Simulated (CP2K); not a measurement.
# CH3BF3Ge+ (SMILES [CH3][Ge+]([F])[B](F)F) at Pade/DZVP-MOLOPT-SCAN-GTH (core potential, ngrids 5)

What is the vertical electron affinity of CH3BF3Ge+ at Pade/DZVP-MOLOPT-SCAN-GTH (core potential, ngrids 5)? 

The calculation is run with CP2K 2026.2.

3 further runs of the same task are left out: 3 that didn't finish.

**1. Starting point**

CH3BF3Ge+ has 9 atoms, charge +1, and is taken as a singlet. SMILES: `[CH3][Ge+]([F])[B](F)F`. Geometry: a GFN2-xTB relaxation, a rough one for these elements and not checked as a minimum.

Bond lengths: C1–Ge2 2.003 Å, Ge2–F3 1.729 Å, Ge2–B4 2.228 Å, B4–F5 1.274 Å, B4–F6 1.276 Å, C1–H7 1.092 Å, C1–H8 1.097 Å, C1–H9 1.097 Å. Some angles: C1–Ge2–F3 103.8°, C1–Ge2–B4 154.9°, F3–Ge2–B4 101.3°, Ge2–B4–F5 115.3°, Ge2–B4–F6 119.5°, F5–B4–F6 125.2°, Ge2–C1–H7 111.8°, Ge2–C1–H8 107.1°, Ge2–C1–H9 107.2°, H7–C1–H8 110.9°.

**2. A single-point energy at Pade/DZVP-MOLOPT-SCAN-GTH (core potential, ngrids 5)**

molecule.inp

```
&global
 project_name molecule
 run_type ENERGY
 print_level MEDIUM
&end global
&force_eval
 method Quickstep
 &dft
  basis_set_file_name BASIS_MOLOPT_UZH
  potential_file_name POTENTIAL_UZH
  charge 1
  &qs
   method GAPW
   eps_default 1.0E-10
  &end qs
  &mgrid
   cutoff 320
   rel_cutoff 60
   ngrids 5
  &end mgrid
  &poisson
   periodic NONE
   poisson_solver MT
   &mt
    alpha 7
    rel_cutoff 1.5
   &end mt
  &end poisson
  &scf
   scf_guess ATOMIC
   eps_scf 1.0E-07
   max_scf 40
   &ot
    minimizer DIIS
    preconditioner FULL_ALL
   &end ot
   &outer_scf
    eps_scf 1.0E-07
    max_scf 10
   &end outer_scf
  &end scf
  &xc
   &xc_functional
    &pade
    &end pade
   &end xc_functional
  &end xc
  &print
   &moments
    periodic F
    reference COM
    max_moment 1
   &end moments
   &mo_cubes
    nlumo 3
    nhomo -1
    write_cube F
   &end mo_cubes
   &hirshfeld OFF
   &end hirshfeld
  &end print
 &end dft
 &subsys
  &cell
   abc 16.7 14.8 13.2
   periodic NONE
  &end cell
  &coord
   SCALED T
   C    0.36601048   0.46973345   0.49805265
   Ge   0.48310988   0.49912466   0.49950341
   F    0.48533862   0.61593953   0.49802235
   B    0.61335778   0.46648412   0.50175871
   F    0.66011886   0.53441791   0.50614432
   F    0.63572066   0.38406047   0.49858447
   H    0.35548832   0.39700980   0.49386629
   H    0.33988114   0.50441385   0.43249205
   H    0.33998653   0.49788074   0.56750795
  &end coord
  &kind C
   basis_set DZVP-MOLOPT-SCAN-GTH-q4
   potential GTH-PBE-q4
  &end kind
  &kind Ge
   basis_set DZVP-MOLOPT-SCAN-GTH-q4
   potential GTH-PBE-q4
  &end kind
  &kind F
   basis_set DZVP-MOLOPT-SCAN-GTH-q7
   potential GTH-PBE-q7
  &end kind
  &kind B
   basis_set DZVP-MOLOPT-SCAN-GTH-q3
   potential GTH-PBE-q3
  &end kind
  &kind H
   basis_set DZVP-MOLOPT-SCAN-GTH-q1
   potential GTH-PBE-q1
  &end kind
 &end subsys
&end force_eval
```

The run is started by

```sh
$ OMP_NUM_THREADS=4 cp2k.psmp molecule.inp > molecule.out
```

The program printed:

```text
CP2K| version string:                                       CP2K version 2026.2
 CP2K| Input file name                                              molecule.inp

 GLOBAL| Basis set file name                                    BASIS_MOLOPT_UZH
 GLOBAL| Potential file name                                       POTENTIAL_UZH
 GLOBAL| Coordinate file name                                      __STD_INPUT__
 GLOBAL| Method name                                                        CP2K
 GLOBAL| Project name                                                   molecule
 GLOBAL| Run type                                                         ENERGY
 GLOBAL| FFT library                                                       FFTW3
 GLOBAL| Diagonalization library                                       ScaLAPACK
 GLOBAL| Global print level                                               MEDIUM
 GLOBAL| Total number of message passing processes                             1
 GLOBAL| Number of threads for this process                                    4
 GLOBAL| CPU model name                          Intel(R) Xeon(R) Platinum 8488C

 CELL| Volume [angstrom^3]:                                          3262.512000
 CELL| Vector a [angstrom]:      16.700     0.000     0.000   |a| =    16.700000
 CELL| Vector b [angstrom]:       0.000    14.800     0.000   |b| =    14.800000
 CELL| Vector c [angstrom]:       0.000     0.000    13.200   |c| =    13.200000
 CELL| Angle (b,c), alpha [degree]:                                    90.000000
 CELL| Angle (a,c), beta  [degree]:                                    90.000000
 CELL| Angle (a,b), gamma [degree]:                                    90.000000
 CELL| Numerically orthorhombic:                                             YES
 CELL| Periodicity                                                          NONE

 GENERATE|  Preliminary Number of Bonds generated:                             0
 GENERATE|  Achieved consistency in connectivity generation.

 DFT| Spin restricted Kohn-Sham (RKS) calculation                            RKS
 DFT| Multiplicity                                                             1
 DFT| Number of spin states                                                    1
 DFT| Charge                                                                   1
 DFT| Self-interaction correction (SIC)                                       NO
 DFT| Cutoffs: density                                              1.000000E-10
 DFT|          gradient                                             1.000000E-10
 DFT|          tau                                                  1.000000E-10
 DFT|          cutoff_smoothing_range                               0.000000E+00
 DFT| XC density smoothing                                                  NONE
 DFT| XC derivatives                                                          PW

 FUNCTIONAL| PADE:

 QS| Method:                                                                GAPW
 QS| Density plane wave grid type                        NON-SPHERICAL FULLSPACE
 QS| Number of grid levels:                                                    5
 QS| Density cutoff [a.u.]:                                                160.0
 QS| Multi grid cutoff [a.u.]: 1) grid level                               160.0
 QS|                           2) grid level                                53.3
 QS|                           3) grid level                                17.8
 QS|                           4) grid level                                 5.9
 QS|                           5) grid level                                 2.0
 QS| Grid level progression factor:                                          3.0
 QS| Relative density cutoff [a.u.]:                                        30.0
 QS| Interaction thresholds: eps_pgf_orb:                                1.0E-05
 QS|                         eps_filter_matrix:                          0.0E+00
 QS|                         eps_core_charge:                            1.0E-12
 QS|                         eps_rho_gspace:                             1.0E-10
 QS|                         eps_rho_rspace:                             1.0E-10
 QS|                         eps_gvg_rspace:                             1.0E-05
 QS|                         eps_ppl:                                    1.0E-02
 QS|                         eps_ppnl:                                   1.0E-07
 QS| GAPW|      One center basis from orbital basis primitives
 QS| GAPW|                   eps_fit:                                    1.0E-04
 QS| GAPW|                   eps_iso:                                    1.0E-12
 QS| GAPW|                   eps_svd:                                    1.0E-08
 QS| GAPW|                   eps_cpc:                                    1.0E-10
 QS| GAPW|   atom-r-grid: quadrature:                                     GC_LOG
 QS| GAPW|      atom-s-grid:  max l :                                          4
 QS| GAPW|      max_l_rho0 :                                                   2
 QS| GAPW|      At least one kind is NOT PAW, i.e. it has only soft AO
 QS| GAPW|      The NOT PAW atoms are treated fully GPW

 ATOMIC KIND INFORMATION

  1. Atomic kind: C                                     Number of atoms:       1

     Orbital Basis Set                                   DZVP-MOLOPT-SCAN-GTH-q4

       Number of orbital shell sets:                                           1
[... 259 lines left out ...]
                  Iteration          Convergence                     Energy [au]
[... 10 lines left out ...]
                                        Band Energy ::           -1.319944986732
[... 1 line left out ...]
                                   Potential Energy ::           -8.670604838497
[... 2 lines left out ...]
                                          XC Energy ::           -1.376152631418
[... 1 line left out ...]
                       Total Pseudopotential Energy ::          -11.712134525879
[... 1 line left out ...]
                    Nonlocal Pseudopotential Energy ::            0.598640840558
[... 32 lines left out ...]
 Energy components [Hartree]           Total Energy ::           -3.691120020317
[... 1 line left out ...]
                                     Kinetic Energy ::            1.415346658736
[... 2 lines left out ...]
                                        Core Energy ::           -5.661487076153
[... 1 line left out ...]
                                     Coulomb Energy ::            2.940801698124
[... 1 line left out ...]
                       Local Pseudopotential Energy ::           -7.548684361908
[... 22 lines left out ...]
                  Iteration          Convergence                     Energy [au]
[... 8 lines left out ...]
                                        Band Energy ::           -4.159796557284
[... 1 line left out ...]
                                   Potential Energy ::          -42.584215576107
[... 2 lines left out ...]
                                          XC Energy ::           -4.360686183601
[... 1 line left out ...]
                       Total Pseudopotential Energy ::          -59.397894911930
[... 1 line left out ...]
                    Nonlocal Pseudopotential Energy ::            1.655962706632
[... 28 lines left out ...]
 Energy components [Hartree]           Total Energy ::           -2.532625436789
[... 1 line left out ...]
                                     Kinetic Energy ::            1.373061833079
[... 2 lines left out ...]
                                        Core Energy ::           -3.744590925723
[... 1 line left out ...]
                                     Coulomb Energy ::            1.990988683774
[... 1 line left out ...]
                       Local Pseudopotential Energy ::           -5.506444602371
[... 21 lines left out ...]
                  Iteration          Convergence                     Energy [au]
[... 6 lines left out ...]
                                        Band Energy ::           -0.134950314707
[... 1 line left out ...]
                                   Potential Energy ::           -1.028541013183
[... 2 lines left out ...]
                                          XC Energy ::           -0.286832877172
[... 1 line left out ...]
                       Total Pseudopotential Energy ::           -1.112446807265
[... 1 line left out ...]
                    Nonlocal Pseudopotential Energy ::            0.000000000000
[... 11 lines left out ...]
 Number of electrons:                                                         34
 Number of occupied orbitals:                                                 17
 Number of molecular orbitals:                                                17

 Number of orbital functions:                                                 93
 Number of independent orbital functions:                                     93

 SCF WAVEFUNCTION OPTIMIZATION

  ----------------------------------- OT ---------------------------------------
  Minimizer      : DIIS                : direct inversion
                                         in the iterative subspace
                                         using   7 DIIS vectors
                                         safer DIIS on
  Preconditioner : FULL_ALL            : diagonalization, state selective
  Precond_solver : DEFAULT
  stepsize       :    0.15000000                  energy_gap     :    0.08000000
  eps_taylor     :   0.10000E-15                  max_taylor     :             4
  ----------------------------------- OT ---------------------------------------

  Step     Update method      Time    Convergence         Total energy    Change
  ------------------------------------------------------------------------------
     1 OT DIIS     0.15E+00    2.0     0.18411879       -83.2984602362 -8.33E+01
     2 OT DIIS     0.15E+00    1.4     0.14226860       -84.1824226284 -8.84E-01
     3 OT DIIS     0.15E+00    1.3     0.07820350       -85.7847863480 -1.60E+00
[... 32 lines of this table left out ...]
    36 OT DIIS     0.15E+00    1.3     0.00000010       -86.3091073837 -1.58E-12

  *** SCF run converged in    36 steps ***

  Electronic density on regular grids:        -31.1750699423        2.8249300577
  Core density on regular grids:                6.9999999980      -28.0000000020
  Hard and soft densities (Lebedev):          -48.0346520872      -45.2097227239
  Total Rho_soft + Rho1_hard - Rho1_soft      -33.9999993056
  Total charge density (r-space):             -26.9999993076
  Total Rho_soft + Rho0_soft (g-space):         1.0000006066

  Overlap energy of the core charge distribution:               0.00000647310564
  Self energy of the core charge distribution:               -225.01637574802965
  Core Hamiltonian energy:                                     62.87429302911657
  Hartree energy:                                              80.51089955280459
  Exchange-correlation energy:                                -15.19715593862003

  GAPW| Exc from hard and soft atomic rho1:                    -3.00679314481908
  GAPW| local Eh = 1 center integrals:                         13.52601839272843

  Total energy:                                               -86.30910738371355

  outer SCF iter =    1 RMS gradient =   0.95E-07 energy =        -86.3091073837
  outer SCF loop converged in   1 iterations or   36 steps

 !-----------------------------------------------------------------------------!
                     Mulliken Population Analysis

 #  Atom  Element  Kind  Atomic population                           Net charge
       1     C        1          4.239074                             -0.239074
       2     Ge       2          2.827163                              1.172837
       3     F        3          7.381912                             -0.381912
[... 5 lines of this table left out ...]
       9     H        5          0.912451                              0.087549
 # Total charge                             34.000000                  1.000000

 !-----------------------------------------------------------------------------!

 ELECTRIC/MAGNETIC MOMENTS
  Reference Point [Bohr]             16.44149602     13.94133144     12.47309683
  Charges
    Electronic=    -34.00000000    Core=    35.00000000    Total=     1.00000000
  Dipoles are based on the traditional operator.
  Dipole moment [Debye]
    X= -0.3307482E+01 Y= -0.2706891E+01 Z=  0.1436739E-02  Total=      4.2739564

  Eigenvalues of the occupied subspace spin            1
 ---------------------------------------------
      -1.37594775     -1.35318328     -1.27281828     -0.86038131
      -0.74839475     -0.72246482     -0.70723603     -0.66776107
      -0.65939813     -0.60880434     -0.59565912     -0.59165844
      -0.58931867     -0.57696016     -0.56728144     -0.56056041
      -0.49996412
 Fermi Energy [eV] :  -13.604716

  Using OT eigensolver for additional unoccupied orbitals spin            1
  Lowest Eigenvalues of the unoccupied subspace spin            1
 -----------------------------------------------------
 OT| Eigensolver reached convergence in 147 iterations
      -0.36799811     -0.29631383     -0.24395638

 HOMO - LUMO gap [eV] :    3.590978

 ENERGY| Total FORCE_EVAL ( QS ) energy [hartree]            -86.309107383713553

 MEMORY| Estimated peak process memory [MiB]                                1942

 -------------------------------------------------------------------------------
 ----                             MULTIGRID INFO                            ----
 -------------------------------------------------------------------------------
 count for grid        1:          39575          cutoff [a.u.]          160.00
 count for grid        2:          14428          cutoff [a.u.]           53.33
 count for grid        3:           6745          cutoff [a.u.]           17.78
 count for grid        4:            869          cutoff [a.u.]            5.93
 count for grid        5:              0          cutoff [a.u.]            1.98
 total gridlevel count  :          61617

 -------------------------------------------------------------------------------
 -                                                                             -
 -                                T I M I N G                                  -
 -                                                                             -
 -------------------------------------------------------------------------------
 SUBROUTINE                       CALLS  ASD         SELF TIME        TOTAL TIME
                                MAXIMUM       AVERAGE  MAXIMUM  AVERAGE  MAXIMUM
 CP2K                                 1  1.0    0.359    0.359   51.957   51.957
 qs_energies                          1  2.0    0.000    0.000   48.089   48.089
 scf_env_do_scf                       1  3.0    0.000    0.000   45.975   45.975
 scf_env_do_scf_inner_loop           36  4.0    0.004    0.004   43.940   43.940
 fft_wrap_pw1pw2                    476  9.3    0.013    0.013   33.634   33.634
 fft_wrap_pw1pw2_160                183 10.0    6.269    6.269   31.526   31.526
 qs_ks_update_qs_env                 37  5.0    0.001    0.001   29.805   29.805
 rebuild_ks_matrix                   36  6.0    0.000    0.000   29.801   29.801
 qs_ks_build_kohn_sham_matrix        36  7.0    0.011    0.011   29.801   29.801
 fft3d_s                            477 11.3   16.593   16.593   16.604   16.604
 qs_rho_update_rho_low               37  5.0    0.001    0.001   16.159   16.159
 calculate_rho_elec                  37  6.0    0.500    0.500   16.122   16.122
 density_rs2pw                       37  7.0    0.004    0.004   14.409   14.409
 sum_up_and_integrate                36  8.0    0.001    0.001    8.581    8.581
 integrate_v_rspace                  36  9.0    0.003    0.003    8.385    8.385
 -------------------------------------------------------------------------------

 -------------------------------------------------------------------------------
```

It took 53 s on 4 threads of Intel Xeon Platinum 8488C (Sapphire Rapids), shared host; peak memory 2 GiB.

[end of part 1 of 2]
